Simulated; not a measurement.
# HfNbO2: one candidate of a structure search

The task: take a trial cell of HfNbO2 to zero force and stress.

Computed with an electronic-structure code (DFT PBE, scalar-relativistic, plane waves, PAW, unless a step's input says otherwise).

1 further run of the same task is left out (set aside as unsound or not needed).

## Step 1: The structure to begin with

The structure is orthorhombic, space group Cmm2 (No. 35). Conventional cell: a = 4.064 Å, b = 7.160 Å, c = 4.242 Å, α = 90.00°, β = 90.00°, γ = 90.00°. Around Hf (site symmetry mm2) lie 2 O at 2.19 Å and 2 Nb at 2.46 Å. Nb (site symmetry mm2) has 2 Hf at 2.46 Å and 6 O at 2.54 to 2.61 Å in its first shell of neighbours. O (site symmetry m) is surrounded by 2 Hf at 2.19 to 2.65 Å and 3 Nb at 2.54 to 2.61 Å.

As a file:

```cif
data_structure
_symmetry_space_group_name_H-M 'Cmm2'
_symmetry_Int_Tables_number 35
_cell_length_a 4.0637
_cell_length_b 7.1601
_cell_length_c 4.2420
_cell_angle_alpha 90.000
_cell_angle_beta 90.000
_cell_angle_gamma 90.000
_cell_volume 123.43
loop_
_atom_site_label
_atom_site_type_symbol
_atom_site_symmetry_multiplicity
_atom_site_Wyckoff_symbol
_atom_site_fract_x
_atom_site_fract_y
_atom_site_fract_z
_atom_site_occupancy
Hf1 Hf 2 b 0.50000 0.00000 0.28116 1
Nb1 Nb 2 a 0.00000 0.00000 0.95272 1
O1 O 4 e 0.00000 0.33794 0.72027 1
```

Recipe of the guess: random cell by space group and Wyckoff sites (Cmm2, No. 35). Lengths come from tabulated atomic sizes and are only a guess.

## Step 2: A first look at the guess

File input.yaml:

```yaml
crystal:
  lattice:
    - [2.03183682, -3.58003178, 0.0]
    - [2.03183682, 3.58003178, 0.0]
    - [0.0, 0.0, 4.24204125]
  atoms:
    - { symbol: Hf, position: [0.5, 0.5, 0.7188365] }
    - { symbol: Nb, position: [0.0, 0.0, 0.04727846] }
    - { symbol: O, position: [0.66206213, 0.33793787, 0.27973376] }
    - { symbol: O, position: [0.33793787, 0.66206213, 0.27973376] }
basis:
  ecutwfc: 420
kpoints:
  mp_grid: { grid: [6, 6, 4] }
hamiltonian:
  xc: pbe
scf:
  occupations: { method: gaussian, width: 0.1 }
  lower_state_search: "off"
output:
  forces: true
  stress: true
  eigenvalues: true
```

On the command line:

```sh
dft run input.yaml --threads 1 --pin off --max-ram 2560MiB --backend cpu --events-out ev --progress --plain --runs-dir out
```

Log, cut to the lines that bear on the results:

```text
Warning: RAYON_NUM_THREADS=1 ignored (pool sized by the plan → 1); use --threads N
[...]
Pseudopotentials: kind: paw
Pseudopotential: Hf, paw, valence charge 26, recommended cutoff 420 eV (normal), Hf.paw
Pseudopotential: Nb, paw, valence charge 13, recommended cutoff 420 eV (normal), Nb.paw
Pseudopotential: O, paw, valence charge 6, recommended cutoff 420 eV (normal), O.paw
Functional definition: PBE
[...]
Crystal: 4 atoms, lattice volume = 61.714 Å³
Basis set: ecut = 420 eV, 1191 PW (Γ), exchange–correlation on 60×60×60 points (8 copies of the dense FFT grid, shifted against one another)
Bands: 31, of which v1, the nominal top of the filled ones, is band 26 counted from 1 (25 counted from 0)
Symmetry: 4 space group operations
[...]
SCF converged after 8 iterations
Free energy (F): -21404.581302 eV
[...]
E sigma→0 (E₀):  -21404.568865 eV
Entropy (-TS):   -0.024874 eV (-6.219 meV/atom)
Fermi energy:    13.710448 eV
[...]
--- Forces (eV/Å), atoms counted from 1 ---
  atom   1  Hf     0.00000000     0.00000000    -3.98200533
  atom   2  Nb     0.00000000     0.00000000     7.91281874
  atom   3  O      0.00000000     0.34924231    -1.96543170
  atom   4  O      0.00000000    -0.34924231    -1.96543170
[...]
--- Stress (GPa, compression-positive) ---
       16.945477       0.000000       0.000000
        0.000000     -19.339138       0.000000
        0.000000       0.000000     -23.724086
  P = ⅓ Tr σ = -8.7059 GPa (-87.059 kbar)
--- Band table (eV; the first three rows and the last of 39) ---
[...]
```

It took 13 s on 1 thread of AMD EPYC (Zen 3), shared host; peak memory 0.42 GiB.

From the probe: pressure -8.7 GPa, largest force 7.91 eV/Å, gap on this mesh none (metal). A guess like this is first relaxed loosely on the coarse mesh.

## Step 3: Coarse relaxation

Edit input.yaml of step 2 so:

```diff
@@ -23 +23,9 @@
   eigenvalues: true
+  populations: true
+magnetization:
+  spin_polarized: true
+relax:
+  adjacent_minimum: "off"
+  f_tol: 0.04
+  max_steps: 70
+  cell: { stress_tol: 0.4 }
```

On the command line:

```sh
dft run input.yaml --threads 1 --pin off --max-ram 2560MiB --backend cpu --events-out ev --progress --plain --runs-dir out
```

Log:

```text
Warning: RAYON_NUM_THREADS=1 ignored (pool sized by the plan → 1); use --threads N
band count auto-derived: 32 (N_el = 51.0; filled up to band 26; 31 by the electrons, moments and atoms)
Engine: dft, x86_64-unknown-linux-gnu
[... 5 set-up lines as earlier in the session ...]
  parameter kappa = 0.804
  parameter beta = 0.06672455060314922
  exchange = pbe_x(kappa = kappa, mu = beta*pi^2/3)
  correlation = pbe_c(beta = beta)
Crystal: 4 atoms, lattice volume = 61.714 Å³
Basis set: ecut = 420 eV, 1191 PW (Γ), exchange–correlation on 60×60×60 points (8 copies of the dense FFT grid, shifted against one another)
Bands: 32, of which v1, the nominal top of the filled ones, is band 26 counted from 1 (25 counted from 0)
[... 1 set-up line as earlier in the session ...]
Space group: Cmm2 (ITA 35), of the structure as read, at distance tolerance 4.0e-5 Å
k-points: 39 of 144 (time reversal used)
Non-local potential: Hf, projectors of the file, l = 0: 3, l = 1: 2, l = 2: 2, l = 3: 3
Non-local potential: Nb, projectors of the file, l = 0: 3, l = 1: 2, l = 2: 2, l = 3: 1
Non-local potential: O, projectors of the file, l = 0: 2, l = 1: 2, l = 2: 1
PAW form: soft (Blöchl's): semilocal exchange-correlation on the pseudo side does not see the compensation charge
PAW one-centre angular grid: Hf, 590 points (default); XC on 64 Gauss nodes
PAW one-centre angular grid: Nb, 590 points (default); XC on 64 Gauss nodes
PAW one-centre angular grid: O, 110 points (default); XC on 64 Gauss nodes
Initial density: superposition of atomic densities (chi_scale 0.1, normalization cell, long waves kept (reshape's long-wave potential 0.03 eV rms))
Initial wavefunctions: pseudopotential atomic-orbital guess
Functional: x = pbe(κ = 0.804, μ = 0.2195149727645171), c = pbe(β = 0.06672455060314922)
SCF iter   1: F=—  HF=-21416.474958 eV  |F-HF|=—  |Δ(HF+E_count)|=         —  Δρ=1.53e-1 (↑1.53e-1 ↓1.53e-1)  dr2=1.04e2  dr2_m=0.00e0  M=0.000 μB ∫|m|=0.000 μB  β_m=0.30  ethr=3.10e-3  ⟨swp⟩=5.6  Hψ=4541  notcnv=0
preconditioner: auto → Kerker (q_TF=auto, 2.643 Å⁻¹)  [metal: Δε(μ)=0.009 eV  Ē_g=12.000 eV  σ=0.100 eV  W_gap=0.05  n_scr=20 (ndim 8)  ℏωp=28.0 eV  f_vac=0.000  D(μ)=4.03/eV (n_scr^D=40)]
spin=Collinear: Kerker preconditioning applied to the charge; magnetization (m = ρ↑ − ρ↓) channel mixes plain (no charge-response kernel on spin).
SCF iter   2: F=—  HF=-21406.042584 eV  |F-HF|=—  |Δ(HF+E_count)|=    1.04e1  Δρ=4.01e-2 (↑4.01e-2 ↓4.01e-2)  dr2=6.13e0  dr2_m=0.00e0  M=0.000 μB ∫|m|=0.000 μB  β_m=0.30  ethr=3.10e-3  ⟨swp⟩=3.3  Hψ=2902  notcnv=0  defer=66
SCF iter   3: F=—  HF=-21405.197106 eV  |F-HF|=—  |Δ(HF+E_count)|=   8.45e-1  Δρ=2.26e-2 (↑2.26e-2 ↓2.26e-2)  dr2=2.70e0  dr2_m=0.00e0  M=0.000 μB ∫|m|=0.000 μB  β_m=0.44  ethr=3.10e-3  ⟨swp⟩=3.1  Hψ=2350  notcnv=0  defer=60
SCF iter   4: F=—  HF=-21400.881890 eV  |F-HF|=—  |Δ(HF+E_count)|=    4.32e0  Δρ=7.43e-2 (↑7.43e-2 ↓6.77e-2)  dr2=1.67e0  dr2_m=2.65e0  M=5.117 μB ∫|m|=5.117 μB  ethr=3.10e-3  ⟨swp⟩=3.8  Hψ=2423  notcnv=0  defer=62
Mixer restart at iter 4: flushing history
SCF iter   5: F=—  HF=-21403.849550 eV  |F-HF|=—  |Δ(HF+E_count)|=         —  Δρ=3.70e-2 (↑3.04e-2 ↓3.70e-2)  dr2=5.12e-1  dr2_m=5.86e-1  M=2.677 μB ∫|m|=2.691 μB  β_m=0.44  ethr=3.10e-3  ⟨swp⟩=4.9  Hψ=6011  notcnv=0  defer=16
SCF iter   6: F=—  HF=-21404.106757 eV  |F-HF|=—  |Δ(HF+E_count)|=   2.57e-1  Δρ=3.00e-2 (↑2.45e-2 ↓3.00e-2)  dr2=1.83e-1  dr2_m=3.99e-1  M=2.105 μB ∫|m|=2.122 μB  β_m=0.72  ethr=1.00e-3  ⟨swp⟩=2.1  Hψ=3216  notcnv=0  defer=105
SCF iter   7: F=—  HF=-21404.559356 eV  |F-HF|=—  |Δ(HF+E_count)|=   4.53e-1  Δρ=1.71e-2 (↑1.71e-2 ↓1.26e-2)  dr2=4.51e-1  dr2_m=5.56e-2  M=1.179 μB ∫|m|=1.194 μB  β_m=0.75  ethr=3.58e-4  ⟨swp⟩=2.1  Hψ=4692  notcnv=0  defer=107
SCF iter   8: F=—  HF=-21404.596547 eV  |F-HF|=—  |Δ(HF+E_count)|=   3.72e-2  Δρ=7.14e-3 (↑7.14e-3 ↓6.14e-3)  dr2=9.52e-2  dr2_m=3.79e-3  M=0.780 μB ∫|m|=0.802 μB  β_m=0.72  ethr=3.58e-4  ⟨swp⟩=2.1  Hψ=4154  notcnv=0  defer=125
SCF iter   9: F=—  HF=-21404.589336 eV  |F-HF|=—  |Δ(HF+E_count)|=   7.21e-3  Δρ=1.95e-3 (↑1.69e-3 ↓1.95e-3)  dr2=7.02e-3  dr2_m=9.75e-4  M=0.773 μB ∫|m|=0.785 μB  β_m=0.82  ethr=1.87e-4  ⟨swp⟩=1.9  Hψ=3239  notcnv=0  defer=107
SCF iter  10: F=—  HF=-21404.591062 eV  |F-HF|=—  |Δ(HF+E_count)|=   1.73e-3  Δρ=1.13e-3 (↑1.13e-3 ↓1.09e-3)  dr2=2.37e-3  dr2_m=4.20e-4  M=0.741 μB ∫|m|=0.750 μB  β_m=0.77  ethr=1.38e-5  ⟨swp⟩=2.0  Hψ=4378  notcnv=0  defer=107
SCF iter  11: F=—  HF=-21404.591340 eV  |F-HF|=—  |Δ(HF+E_count)|=   2.78e-4  Δρ=5.79e-4 (↑4.39e-4 ↓5.79e-4)  dr2=4.17e-4  dr2_m=9.69e-5  M=0.704 μB ∫|m|=0.713 μB  β_m=0.72  ethr=4.65e-6  ⟨swp⟩=2.0  Hψ=3958  notcnv=0  defer=107
SCF iter  12: F=—  HF=-21404.591317 eV  |F-HF|=—  |Δ(HF+E_count)|=   2.37e-5  Δρ=2.81e-4 (↑1.86e-4 ↓2.81e-4)  dr2=5.40e-5  dr2_m=2.29e-5  M=0.670 μB ∫|m|=0.680 μB  β_m=0.86  ethr=8.17e-7  ⟨swp⟩=2.1  Hψ=4244  notcnv=0  defer=107
SCF iter  13: F=—  HF=-21404.591341 eV  |F-HF|=—  |Δ(HF+E_count)|=   2.49e-5  Δρ=1.22e-4 (↑1.22e-4 ↓9.45e-5)  dr2=8.68e-6  dr2_m=5.39e-6  M=0.665 μB ∫|m|=0.674 μB  β_m=0.93  ethr=1.06e-7  ⟨swp⟩=2.0  Hψ=4467  notcnv=0  defer=112
SCF iter  14: F=—  HF=-21404.591349 eV  |F-HF|=—  |Δ(HF+E_count)|=   7.44e-6  Δρ=3.30e-5 (↑3.30e-5 ↓3.19e-5)  dr2=3.36e-7  dr2_m=5.25e-7  M=0.664 μB ∫|m|=0.672 μB  β_m=0.96  ethr=1.70e-8  ⟨swp⟩=2.0  Hψ=4324  notcnv=0  defer=112
SCF iter  15: F=—  HF=-21404.591350 eV  |F-HF|=—  |Δ(HF+E_count)|=   1.37e-6  Δρ=1.32e-5 (↑1.08e-5 ↓1.32e-5)  dr2=8.26e-8  dr2_m=6.48e-8  M=0.663 μB ∫|m|=0.671 μB  β_m=0.98  ethr=1.96e-10  ⟨swp⟩=9.2  Hψ=11814  notcnv=0
iter 16 did not close the SCF: its close was put off for a magnetic moment that had not settled (scf_convergence_deferred on its scf_iter line)
SCF iter  16: F=-21404.591350 eV  HF=-21404.591350 eV  |F-HF|=4.47e-9  |Δ(HF+E_count)|=   1.41e-7  Δρ=4.06e-6 (↑4.06e-6 ↓3.51e-6)  dr2=1.07e-8  dr2_m=6.36e-9  M=0.662 μB ∫|m|=0.670 μB  β_m=0.99  ethr=1.62e-10  ⟨swp⟩=4.0  Hψ=8221  notcnv=0
iter 17 did not close the SCF: its close was put off for a magnetic moment that had not settled (scf_convergence_deferred on its scf_iter line)
SCF iter  17: F=-21404.591350 eV  HF=-21404.591350 eV  |F-HF|=1.52e-9  |Δ(HF+E_count)|=   1.78e-8  Δρ=1.72e-6 (↑1.56e-6 ↓1.72e-6)  dr2=2.72e-9  dr2_m=9.79e-10  M=0.662 μB ∫|m|=0.670 μB  β_m=1.00  ethr=2.10e-11  ⟨swp⟩=1.1  Hψ=7259  notcnv=0
SCF iter  18: F=-21404.591350 eV  HF=-21404.591350 eV  |F-HF|=1.30e-8  |Δ(HF+E_count)|=   4.02e-9  Δρ=2.27e-6 (↑2.27e-6 ↓2.07e-6)  dr2=1.41e-8  dr2_m=1.39e-10  M=0.662 μB ∫|m|=0.670 μB  ethr=5.33e-12  ⟨swp⟩=1.1  Hψ=7250  notcnv=0
SCF 1 converged in 18 iterations: F = -21404.591350 eV  dr2 = 1.41e-8
relax step   1: F+E_penalty+E_count = -21404.59135042 eV  Δ(F+E_penalty+E_count) = +0.000e0 eV  max|allowed force component| = 7.873e0 eV/Å  Δτ_max = 0.0000 Å  P = -8.550 GPa  Ω = 61.714 Å³  (18 SCF iters, dr2 threshold 1.00e-7 eV, accepted)
[... from here on, the SCF cycles and remarks between the steps are left out ...]
relax step   2: F+E_penalty+E_count = -21406.91900533 eV  Δ(F+E_penalty+E_count) = -2.328e0 eV  max|allowed force component| = 7.059e0 eV/Å  Δτ_max = 0.1949 Å  P = -10.609 GPa  Ω = 60.383 Å³  energy of the carried Pulay correction = +3.683e-3 eV  (14 SCF iters, dr2 threshold 4.00e-7 eV, accepted)
relax step   3: F+E_penalty+E_count = -21408.48703770 eV  Δ(F+E_penalty+E_count) = -1.568e0 eV  max|allowed force component| = 3.470e0 eV/Å  Δτ_max = 0.1950 Å  P = -10.450 GPa  Ω = 58.501 Å³  energy of the carried Pulay correction = +9.030e-3 eV  (11 SCF iters, dr2 threshold 4.00e-7 eV, accepted)
relax step   4: F+E_penalty+E_count = -21409.42838491 eV  Δ(F+E_penalty+E_count) = -9.413e-1 eV  max|allowed force component| = 1.270e0 eV/Å  Δτ_max = 0.1498 Å  P = -1.553 GPa  Ω = 53.993 Å³  energy of the carried Pulay correction = +2.255e-2 eV  (9 SCF iters, dr2 threshold 4.00e-7 eV, accepted)
relax step   5: F+E_penalty+E_count = -21409.86692558 eV  Δ(F+E_penalty+E_count) = -4.385e-1 eV  max|allowed force component| = 7.475e-1 eV/Å  Δτ_max = 0.1126 Å  P = +7.498 GPa  Ω = 51.449 Å³  energy of the carried Pulay correction = +3.066e-2 eV  (9 SCF iters, dr2 threshold 4.00e-7 eV, accepted)
relax step   6: F+E_penalty+E_count = -21409.96618494 eV  Δ(F+E_penalty+E_count) = -9.926e-2 eV  max|allowed force component| = 3.973e-1 eV/Å  Δτ_max = 0.0332 Å  P = -0.681 GPa  Ω = 53.833 Å³  energy of the carried Pulay correction = +2.305e-2 eV  (9 SCF iters, dr2 threshold 4.00e-7 eV, accepted)
relax step   7: F+E_penalty+E_count = -21409.97383167 eV  Δ(F+E_penalty+E_count) = -7.647e-3 eV  max|allowed force component| = 1.041e-2 eV/Å  Δτ_max = 0.0168 Å  P = +0.309 GPa  Ω = 53.592 Å³  energy of the carried Pulay correction = +2.380e-2 eV  (7 SCF iters, dr2 threshold 4.00e-7 eV, accepted)
relax step   8: F+E_penalty+E_count = -21409.97368764 eV  Δ(F+E_penalty+E_count) = +1.440e-4 eV  max|allowed force component| = 1.392e-2 eV/Å  Δτ_max = 0.0005 Å  P = -0.110 GPa  Ω = 53.706 Å³  energy of the carried Pulay correction = +2.345e-2 eV  (5 SCF iters, dr2 threshold 4.00e-7 eV, accepted)
relax step   9: F+E_penalty+E_count = -21409.97902725 eV  Δ(F+E_penalty+E_count) = -5.340e-3 eV  max|allowed force component| = 1.139e-2 eV/Å  Δτ_max = 0.0000 Å  P = -0.052 GPa  Ω = 53.706 Å³  stress off target by 8.75e-1 GPa  SCF on the basis re-selected at this cell (its energy is not comparable with the rows above)  (7 SCF iters)
relax step  10: F+E_penalty+E_count = -21409.98017592 eV  Δ(F+E_penalty+E_count) = -1.149e-3 eV  max|allowed force component| = 1.794e-2 eV/Å  Δτ_max = 0.0026 Å  P = +0.096 GPa  Ω = 53.790 Å³  energy of the carried Pulay correction = -1.678e-4 eV  (6 SCF iters, dr2 threshold 4.00e-7 eV, accepted)
relax step  11: F+E_penalty+E_count = -21409.98036518 eV  Δ(F+E_penalty+E_count) = -1.893e-4 eV  max|allowed force component| = 1.798e-2 eV/Å  Δτ_max = 0.0000 Å  P = +0.104 GPa  Ω = 53.790 Å³  stress off target by 1.82e-1 GPa  SCF on the basis re-selected at this cell (its energy is not comparable with the rows above)  (4 SCF iters)
basis re-selected at this cell: Δ(F+E_penalty+E_count) = -1.893e-4 eV, ΔP = +0.008 GPa vs the last step (what re-selecting the basis moved, of the pressure what is left beyond the Pulay correction that the steps carried, after the strain that the cell walked since its last selection, with what the two solves' SCF thresholds leave and, on support functions, any second-order correction that the steps lacked; it is no measure of the basis error at this ecutwfc). This SCF's stress stands 1.82e-1 GPa from its target on what of the cell is left free (relax.cell.stress_tol is 4.00e-1 GPa) and its largest allowed force component is 1.80e-2 eV/Å (relax.f_tol is 4.00e-2 eV/Å): within both
SCF converged after 4 iterations
Magnetization: 0.0000 μB (25.5000 up, 25.5000 down)
Absolute magnetization: 0.0000 μB (∫|ρ↑−ρ↓|, with the PAW one-centre terms)
Spin contamination: 0.0000 ħ² per cell (⟨S²⟩ above its minimum at these occupations)
Per-site moments (μB) at R_I (Å): [(-3.764566212137343e-10, 0.8882887846096549), (1.4716014740677691e-8, 0.8861492727162226), (2.177017912742725e-9, 0.8861492727162226), (2.177018022430059e-9, 0.8861492727162226)]
Free energy (F): -21409.980365 eV
Harris-Foulkes:  -21409.980365 eV  (|F-HF|=9.93e-10)
Internal energy: -21409.973647 eV  (E = F + TS)
E sigma→0 (E₀):  -21409.977006 eV
Entropy (-TS):   -0.006718 eV (-1.680 meV/atom)
Fermi energy:    17.343985 eV
--- Per-component energies (eV) ---
  E_band       = -64.296099
  E_kinetic    = 1167.699198
  E_local      = -7034.429716  (includes V_loc(G=0)·N_el)
  E_nonlocal   = -1027.718814
  E_hartree    = 3125.653801
  E_xc         = -622.310196
  E_vxc        = -666.554439  (∫ρ·V_xc dr)
  E_paw        = -10316.632127  (= ΣΔE_a)
  E_vpaw       = 1245.394688  (= ΣTr[D̂ρ^β])
  E_aug_tail   = 0.004864  (compensation charges beyond the density's cutoff)
  E_ewald      = -6702.240659
  E_smearing   = -0.006718  (= −TS)
  E_closure    = -0.000000  (closes the sum)
  Σ components = -21409.980365   (vs F -21409.980365, Δ=0.00e0)
--- Forces (eV/Å), atoms counted from 1 ---
  atom   1  Hf     0.00000000     0.00000000     0.00075521
  atom   2  Nb     0.00000000     0.00000000    -0.00135102
  atom   3  O      0.00000000    -0.01798371     0.00029769
  atom   4  O      0.00000000     0.01798371     0.00029769
  max |Σ_I F_I| component: 4.20e-7 eV/Å
--- Stress (GPa, compression-positive) ---
        0.181999       0.000000       0.000000
        0.000000      -0.012047       0.000000
        0.000000       0.000000       0.143417
  P = ⅓ Tr σ = 0.1045 GPa (1.045 kbar)
--- Band table (eV; the first three rows and the last of 78) ---
  k-point 0 ↑: bands = ["-45.2070", "-38.5993", "-15.0195", "-14.8771", "-14.4530", "-14.0799", "-13.7555", "-13.6356", "-3.8621", "-1.1700", "4.8515", "4.8615", "4.8667", "4.8935", "4.9279", "4.9400", "4.9679", "8.5449", "9.4760", "11.2175", "12.1573", "12.7513", "13.5436", "14.0861", "15.2043", "17.8942", "18.6439", "18.6863", "18.9136", "20.6015", "21.9595", "23.3900"]
[... 3 lines left out ...]
--- Relaxed structure (9 steps of the walk, 9 accepted, 2 SCFs on fresh bases) ---
  F+E_penalty+E_count = -21409.98036518 eV   max|allowed force component| = 1.798e-2 eV/Å   (the final SCF, on the basis selected at the relaxed cell)
  cell:  # Å, volume = 53.7900 Å³
    - [2.237048890116005, -3.267283797100731, 0.0]
    - [2.237048890116005, 3.267283797100731, 0.0]
    - [0.0, 0.0, 3.6796730337873074]
  atoms:
    - { symbol: Hf, position: [0.5, 0.5, 0.7063880212283614] }
    - { symbol: Nb, position: [2.422776643587234e-19, -2.422776643587236e-19, 0.20641938765021364] }
    - { symbol: O, position: [0.6712497610646462, 0.3287502389353538, 0.20638753556071263] }
    - { symbol: O, position: [0.3287502389353538, 0.6712497610646462, 0.20638753556071263] }
--- Löwdin populations: 4 sites ---
  site symbol       q [e]    m [muB]
     0     Hf     25.2146    -0.0000
     1     Nb     12.4759     0.0000
     2      O      6.5819     0.0000
     3      O      6.5819     0.0000
  spilling = 0.002855 (of n_electrons = 51.000000)
```

Run time: 7.2 min. Hardware: 1 thread of AMD EPYC (Zen 3), shared host; peak memory 0.51 GiB.

The steps of the relaxation:

| step | energy from step 1 (eV/cell) | largest force component (eV/Å) | pressure (GPa) | volume (Å³) |
| --- | --- | --- | --- | --- |
| 1 | 0.0000 | 7.8735 | -8.55 | 61.71 |
| 2 | -2.3277 | 7.0591 | -10.61 | 60.38 |
| 3 | -3.8957 | 3.4705 | -10.45 | 58.50 |
| 4 | -4.8370 | 1.2703 | -1.55 | 53.99 |
| 5 | -5.2756 | 0.7475 | 7.50 | 51.45 |
| 6 | -5.3748 | 0.3973 | -0.68 | 53.83 |
| 7 | -5.3825 | 0.0104 | 0.31 | 53.59 |
| 8 | -5.3823 | 0.0139 | -0.11 | 53.71 |
| 9 | -5.3877 | 0.0114 | -0.05 | 53.71 |
| 10 | -5.3888 | 0.0179 | 0.10 | 53.79 |
| 11 | -5.3890 | 0.0180 | 0.10 | 53.79 |

Step 1 is the start. Steps 9, 11 each repeat the geometry before them on a plane-wave basis chosen anew, so the energy can jump there without any move.

Lengths and angles in the start's conventional setting:

|  | before | after | change |
| --- | --- | --- | --- |
| a (Å) | 4.064 | 4.474 | +10.1 % |
| b (Å) | 7.160 | 6.535 | -8.7 % |
| c (Å) | 4.242 | 3.680 | -13.3 % |
| volume (Å³/atom) | 15.43 | 13.45 | -12.8 % |
| shortest distance (Å) | 2.195 | 2.148 | -2.1 % |
| space group (0.01 Å) | Cmm2 | Cmmm | changed |

By site:

```tsv
atom	Löwdin electrons
Hf1	25.21
Nb2	12.48
O3	6.58
O4	6.58
```

(Continued in part 2 of 3.)
